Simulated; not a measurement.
# CH6SiTe: atomisation energy from a Python script

Aim: an atomisation energy, for CH6SiTe, run from a script. SMILES: [SiH3]C[TeH].

Program: an electronic-structure code through its Python package. Level of theory: PBE/def2-SVPD. These are calculated values, not measurements.

**1. Starting point**

Bond lengths: Si1–C2 1.804 Å, C2–Te3 2.140 Å, Si1–H4 1.429 Å, Si1–H5 1.485 Å, Si1–H6 1.519 Å, C2–H7 1.140 Å, C2–H8 1.095 Å, Te3–H9 1.766 Å. Angles: Si1–C2–Te3 109.6°, Si1–C2–H7 109.3°, Si1–C2–H8 109.8°, Te3–C2–H7 110.1°, Te3–C2–H8 111.0°, H7–C2–H8 107.0°, C2–Si1–H4 110.8°, C2–Si1–H5 112.7°, C2–Si1–H6 111.4°, H4–Si1–H5 107.2°, H4–Si1–H6 106.6°, H5–Si1–H6 107.7°, C2–Te3–H9 90.6°.

The script holds or builds the structure itself.

**2. Script**

The input, tae_ch6site.py:

```python
"""Atomisation energy of CH6SiTe at the given geometry."""

from collections import Counter
import logging
import sys

import dft as az

logging.basicConfig(stream=sys.stdout, format="%(levelname)s:%(name)s:%(message)s")
logger = logging.getLogger("run")
logger.setLevel(logging.INFO)


def energy(molecule, charge=0, unpaired=0):
    calc = (
        molecule.calculation()
        .basis(gaussian="def2-SVPD")
        .functional("pbe")
    )
    if charge:
        calc = calc.charge(charge)
    if unpaired:
        calc = calc.spin("collinear", total=unpaired)
    return calc.run(threads=1).report["free_energy_ev"]


def main() -> None:
    geometry_ang = [
        ("Si", (-0.5272, 0.7554, -0.8748)),
        ("C", (0.466, -0.4122, 0.0756)),
        ("Te", (-0.3532, -0.6163, 2.0425)),
        ("H", (-1.8834, 0.3138, -0.9648)),
        ("H", (-0.0294, 0.9345, -2.2627)),
        ("H", (-0.559, 2.1232, -0.2145)),
        ("H", (1.539, -0.0322, 0.1357)),
        ("H", (0.496, -1.3779, -0.439)),
        ("H", (0.9396, -1.7346, 2.4848)),
    ]
    mol = az.Crystal.molecule()
    for symbol, xyz in geometry_ang:
        mol = mol.atom(symbol, xyz)

    # Hund ground states
    unpaired = {"Si": 2, "C": 2, "Te": 2, "H": 1}
    counts = Counter(site.symbol for site in mol.cartesian_sites)
    atom_energy = {s: energy(az.Crystal.molecule().atom(s, (0, 0, 0)), 0, unpaired[s]) for s in counts}
    whole = energy(mol, 0, 0)
    for s, e in atom_energy.items():
        logger.info(f"{s:2s} x{counts[s]}  {e:14.5f} eV")
    logger.info(f"CH6SiTe: {whole:.5f} eV")
    split = sum(counts[s] * e for s, e in atom_energy.items()) - whole
    logger.info(f"atomisation energy (no zero-point term): {23.060548 * split:.1f} kcal/mol, {split / sum(counts.values()):.3f} eV an atom")


if __name__ == "__main__":
    main()
```

**3. The run**

The run is started by

```sh
> python tae_ch6site.py
```

The log of the run:

```text
INFO:run:Si x1     -7867.49492 eV
INFO:run:C  x1     -1027.28940 eV
INFO:run:Te x1     -7291.70102 eV
INFO:run:H  x6       -13.56840 eV
INFO:run:CH6SiTe: -16295.58794 eV
INFO:run:atomisation energy (no zero-point term): 638.6 kcal/mol, 3.077 eV an atom
```

It took 8.5 s on 1 thread of Intel Xeon Platinum 8259CL at 2.50GHz (Skylake/Cascade Lake), shared host; peak memory 0.22 GiB.

**4. The engine's runs**

From the records of these 5 runs:

```
run   system  unpaired or total moment  energy (eV)  <S²>  SCF cycles  CPU time (s)
  1       Si                         2   -7867.4949  2.00          34          0.68
  2        C                         2   -1027.2894  2.00          21          0.35
  3       Te                         2   -7291.7010  2.00          39           1.7
  4        H                         1     -13.5684  0.75           6          0.06
  5  CH6SiTe                   not set  -16295.5879  0.00          16           4.8
```

Totals carry meaning only in balanced differences at one level of theory.

**5. Summary of results**

```
                         quantity           value
atomisation energy, no zero point  638.6 kcal/mol
                    runs compared               5
```

Zero-point motion and spin-orbit terms of the atoms are left out, and both would lower it. 638.6 kcal/mol from the electronic energies, without the zero-point term. What to keep in mind:
- The geometry is a force-field or estimated start, not a minimum of this method, and the basis set is short of its limit. All parts are taken at fixed geometry, without zero-point energy.
- def2 sets replace the cores of elements past krypton by effective core potentials.
- The spin-orbit lowering of heavy atoms is left out.
